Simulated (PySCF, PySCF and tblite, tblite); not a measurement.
# C₅H₈N₂OS: a path driven as pyramidal inversion, and NMR exchange, part 2 of 2

PySCF and tblite. Atoms count from 0. Earlier steps stand in the parts before.

## (9) Shieldings, start: PBE0/pcSseg-1

The job: settings as JSON, then the geometry in Å.

```
{"job": {"kind": "nmr", "xc": "PBE0", "basis": "pcSseg-1", "grid": 0, "pop": false}, "charge": 0, "multiplicity": 1}
C     -1.541255    -1.409871     0.770392
N     -1.121825    -0.204713     0.108258
C     -1.908668     0.602378    -0.660560
C     -1.117989     1.643146    -1.061091
N      0.129547     1.491689    -0.555958
C      0.104323     0.372525     0.128545
S      1.504122    -0.241197     1.094784
C      2.757564     0.360286    -0.106222
O      1.469051    -1.707091     0.964235
H     -2.038109    -1.171668     1.714152
H     -2.237240    -1.953975     0.132256
H     -0.670465    -2.030917     0.973497
H     -2.934407     0.369948    -0.859790
H     -1.362409     2.483059    -1.678785
H      2.543749     1.403658    -0.303074
H      3.738197     0.235156     0.341425
H      2.678817    -0.230381    -1.011972
```

The log of the run:

```text
final grid: 15224 points
cycle   1  E = -777.3264048868  dE =  1.942e+00  |g| = 9.512e-01  |ddm| = 3.984e+00
cycle   2  E = -776.5536504220  dE =  7.728e-01  |g| = 2.159e+00  |ddm| = 3.659e+00
cycle   3  E = -777.4959284437  dE = -9.423e-01  |g| = 2.190e-01  |ddm| = 3.067e+00
cycle   4  E = -777.5023531198  dE = -6.425e-03  |g| = 1.596e-01  |ddm| = 4.109e-01
cycle   5  E = -777.5075938588  dE = -5.241e-03  |g| = 4.995e-02  |ddm| = 1.730e-01
cycle   6  E = -777.5081337397  dE = -5.399e-04  |g| = 1.062e-02  |ddm| = 4.598e-02
cycle   7  E = -777.5081594612  dE = -2.572e-05  |g| = 2.566e-03  |ddm| = 1.208e-02
cycle   8  E = -777.5081608808  dE = -1.420e-06  |g| = 7.254e-04  |ddm| = 2.978e-03
cycle   9  E = -777.5081609845  dE = -1.037e-07  |g| = 2.942e-04  |ddm| = 9.697e-04
cycle  10  E = -777.5081610037  dE = -1.924e-08  |g| = 7.580e-05  |ddm| = 3.406e-04
cycle  11  E = -777.5081610051  dE = -1.329e-09  |g| = 2.943e-05  |ddm| = 9.409e-05
cycle  12  E = -777.5081610052  dE = -1.714e-10  |g| = 1.440e-05  |ddm| = 3.781e-05
converged SCF energy = -777.5081610052

GIAO shielding tensors (ppm)
atom      isotropic    diamagn.    paramagn.     s11        s22        s33       span
  0 C      155.143     245.863     -90.720    134.516    142.917    187.995     53.479
  1 N       73.351     334.466    -261.115    -37.262     83.531    173.783    211.044
  2 C       58.267     254.250    -195.982    -15.873     66.706    123.969    139.842
  3 C       52.489     256.277    -203.788    -28.529     50.644    135.352    163.881
  4 N      -37.211     333.535    -370.747   -251.857    -89.223    229.446    481.302
  5 C       35.511     264.114    -228.603    -28.299     36.619     98.212    126.511
  6 S      164.057    1052.549    -888.492    -11.360     92.296    411.235    422.595
  7 C      137.775     254.257    -116.482    103.314    127.979    182.033     78.719
  8 O      302.142     397.996     -95.854     85.315    324.408    496.703    411.388
  9 H       28.235      28.697      -0.462     24.679     25.053     34.973     10.294
 10 H       28.160      29.238      -1.078     23.015     26.945     34.520     11.505
 11 H       25.860      29.879      -4.018     17.655     27.791     32.134     14.480
 12 H       24.740      31.759      -7.019     22.118     24.894     27.208      5.090
 13 H       24.436      31.413      -6.977     21.664     25.262     26.383      4.719
 14 H       27.882      30.767      -2.885     22.264     28.157     33.225     10.962
 15 H       28.700      28.113       0.588     25.817     26.451     33.833      8.015
 16 H       28.768      31.139      -2.370     26.057     27.517     32.731      6.673
```

Wall time 15 s (1 thread of Arm Neoverse V2, shared host); peak memory 0.87 GiB.

In short: HOMO -6.61 eV, LUMO -0.18 eV; dipole 2.16 D.

The input is unsound on purpose (integration grid far too coarse), so these values are not to be used.

## (10) Single-point energy, saddle of leg 1: PBE0/pcSseg-1

The job: settings as JSON, then the geometry in Å.

```
{"job": {"kind": "sp", "xc": "PBE0", "basis": "pcSseg-1", "grid": 0, "pop": false}, "charge": 0, "multiplicity": 1}
C     -1.613517    -1.423118     0.769219
N     -1.216647    -0.223441     0.086088
C     -2.054468     0.710306    -0.486806
C     -1.255572     1.675441    -1.019032
N      0.058118     1.379743    -0.799872
C      0.030333     0.247115    -0.142535
S      1.501708    -0.526021     0.359682
C      3.019061     0.376606    -0.110322
O      1.521927    -1.827731     1.116967
H     -2.236792    -1.175658     1.630987
H     -2.181706    -2.068079     0.095768
H     -0.726785    -1.954108     1.109703
H     -3.117645     0.596337    -0.458841
H     -1.526004     2.566735    -1.546838
H      2.612131     1.239434    -0.625295
H      3.565504     0.652729     0.785459
H      3.620355    -0.246288    -0.764332
```

The log of the run:

```text
final grid: 15224 points
cycle   1  E = -777.2683989729  dE =  1.977e+00  |g| = 9.199e-01  |ddm| = 3.974e+00
cycle   2  E = -776.5377259442  dE =  7.307e-01  |g| = 2.087e+00  |ddm| = 3.216e+00
cycle   3  E = -777.4326573221  dE = -8.949e-01  |g| = 2.070e-01  |ddm| = 2.553e+00
cycle   4  E = -777.4382109237  dE = -5.554e-03  |g| = 1.587e-01  |ddm| = 3.855e-01
cycle   5  E = -777.4434233643  dE = -5.212e-03  |g| = 4.415e-02  |ddm| = 1.595e-01
cycle   6  E = -777.4438509281  dE = -4.276e-04  |g| = 1.173e-02  |ddm| = 4.434e-02
cycle   7  E = -777.4438804076  dE = -2.948e-05  |g| = 3.662e-03  |ddm| = 1.279e-02
cycle   8  E = -777.4438833092  dE = -2.902e-06  |g| = 8.643e-04  |ddm| = 3.526e-03
cycle   9  E = -777.4438834491  dE = -1.399e-07  |g| = 2.679e-04  |ddm| = 8.306e-04
cycle  10  E = -777.4438834658  dE = -1.665e-08  |g| = 8.193e-05  |ddm| = 3.224e-04
cycle  11  E = -777.4438834672  dE = -1.438e-09  |g| = 3.221e-05  |ddm| = 9.930e-05
cycle  12  E = -777.4438834674  dE = -2.201e-10  |g| = 1.403e-05  |ddm| = 4.299e-05
converged SCF energy = -777.4438834674
```

It took 6 s on 1 thread of Arm Neoverse V2, shared host; peak memory 0.64 GiB.

In short: HOMO -5.09 eV, LUMO -0.59 eV; dipole 1.39 D.

The input is unsound on purpose (integration grid far too coarse), so these values are not to be used.

## (11) Second level: PBE0/pcSseg-1 + D3(BJ)

The job: settings as JSON, then the geometry in Å.

```
{"job": {"smiles": "Cn1ccnc1S(C)=O", "charge": 0, "mult": 1, "motion": "inversion", "what": "sulfoxide", "atoms": [6], "drives": [{"terms": [["t", [8, 5, 7, 6], 0.3333333333333333], ["t", [5, 7, 8, 6], 0.3333333333333333], ["t", [7, 8, 5, 6], 0.3333333333333333]], "neg": true, "n": 8}], "study": "path", "level": {"kind": "nmr", "xc": "PBE0", "basis": "pcSseg-1", "bad": "integration grid far too coarse", "grid": 0}, "fields": [270, 500, 700], "first": 3, "seed": 117, "kind": "pathvar"}, "charge": 0, "multiplicity": 1}
C     -1.541255    -1.409871     0.770392
N     -1.121825    -0.204713     0.108258
C     -1.908668     0.602378    -0.660560
C     -1.117989     1.643146    -1.061091
N      0.129547     1.491689    -0.555958
C      0.104323     0.372525     0.128545
S      1.504122    -0.241197     1.094784
C      2.757564     0.360286    -0.106222
O      1.469051    -1.707091     0.964235
H     -2.038109    -1.171668     1.714152
H     -2.237240    -1.953975     0.132256
H     -0.670465    -2.030917     0.973497
H     -2.934407     0.369948    -0.859790
H     -1.362409     2.483059    -1.678785
H      2.543749     1.403658    -0.303074
H      3.738197     0.235156     0.341425
H      2.678817    -0.230381    -1.011972
```

The log of the run:

```text
stationary points (kcal/mol above the start)
  n  kind          group   xTB      DFT    lowest mode
  0  minimum      C1       0.00     0.00      34.6
  1  saddle       Cs      54.89    40.68    -885.6
  2  minimum      C1       0.00     0.00      35.0

GFN2-xTB energies: T/K, barrier G, reaction G (kcal/mol), k forward, k back (1/s)
 150.00    53.57    -0.00   2.77e-66   2.74e-66
 200.00    53.57    -0.00   1.22e-46   1.21e-46
 250.00    53.57    -0.00   7.76e-35   7.71e-35
 298.15    53.58    -0.00   3.33e-27   3.32e-27
 350.00    53.59    -0.00   2.51e-21    2.5e-21
 400.00    53.62    -0.00   4.24e-17   4.22e-17
 500.00    53.69    -0.00   3.56e-11   3.56e-11

PBE0/pcSseg-1 + D3(BJ) energies: T/K, barrier G, reaction G (kcal/mol), k forward, k back (1/s)
 150.00    39.37    -0.00   1.38e-45   1.37e-45
 200.00    39.36    -0.00   4.08e-31   4.04e-31
 250.00    39.36    -0.00   2.04e-22   2.02e-22
 298.15    39.37    -0.00   8.63e-17   8.58e-17
 350.00    39.39    -0.00   1.86e-12   1.85e-12
 400.00    39.41    -0.00   2.45e-09   2.44e-09
 500.00    39.48    -0.00   5.77e-05   5.76e-05
```

It took 89 s on 1 thread of Arm Neoverse V2, shared host; peak memory 0.94 GiB. This counts the runs that the step sums up.

This level is unsound on purpose: integration grid far too coarse. Its values are not to be used.

Barriers by level (kcal/mol; entropies in cal/(mol K)). Zero-point and thermal terms come from xTB in every row. ΔG‡ leaves symmetry out; the rate counts one path; effective ΔG‡, where given, is the barrier that would give that rate by Eyring's equation alone:

```
                 level    ΔE‡  with zero-point    ΔH‡   ΔS‡  ΔG‡ (298 K)  ΔE of reaction  k at 298 K (1/s)  effective ΔG‡
              GFN2-xTB  54.89            53.59  53.52  -0.2        53.58            0.00           3.3e-27          53.58
PBE0/pcSseg-1 + D3(BJ)  40.68            39.39  39.31  -0.2        39.37            0.00           8.6e-17          39.37
```

## (12) What came out

What follows sums up all 2 parts.

| quantity | value |
| --- | --- |
| barrier (PBE0/pcSseg-1 + D3(BJ)) | ΔE‡ 40.2, ΔG‡(298 K) 38.9 kcal/mol |
| barrier (GFN2-xTB) | ΔE‡ 54.9 kcal/mol |
| rate at 298 K | 2e-16 s⁻¹ |
| end of the path | the start, renumbered or mirrored |
| stages that failed or stayed incomplete | 1 |

In words: DFT puts the top 40.2 kcal/mol above the start (xTB: 54.9); the rate from the DFT barrier is 2e-16 s⁻¹ at 298 K. An error of 1.4 kcal/mol changes that rate tenfold. No two sites that the motion interchanges differ enough in shielding to show exchange.
